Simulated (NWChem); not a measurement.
# trans-dichloroethylene (C$_{2}$H$_{2}$Cl$_{2}$); SMILES Cl/C=C/Cl

Program: NWChem. Pople sets run with spherical d functions. The geometry was optimised at PBE0/def2-SVP. Ions are spin-unrestricted doublets at the neutral geometry; other ion states weren't tried.

**Question.** Taking CAM-B3LYP/6-311++G** as the yardstick, which of these has the fewest basis functions while keeping “vertical ionisation energy, ΔSCF (eV)” within 0.2 eV of it: CAM-B3LYP/STO-3G; CAM-B3LYP/6-31+G*; CAM-B3LYP/3-21G; CAM-B3LYP/6-311G**; CAM-B3LYP/6-31G*?

**Answer.** CAM-B3LYP/3-21G.
| level | basis functions | vertical ionisation energy, ΔSCF (eV) | relative time (rough) |
|---|---|---|---|
| CAM-B3LYP/STO-3G | 30 | 8.87 | 1 |
| CAM-B3LYP/3-21G | 48 | 9.85 | 3 |
| CAM-B3LYP/6-31G* | 68 | 9.59 | 7 |
| CAM-B3LYP/6-31+G* | 84 | 9.69 | 10 |
| CAM-B3LYP/6-311G** | 100 | 9.75 | 20 |
| CAM-B3LYP/6-311++G** | 118 | 9.72 | 30 |

The yardstick is one finite set, not the basis-set limit.
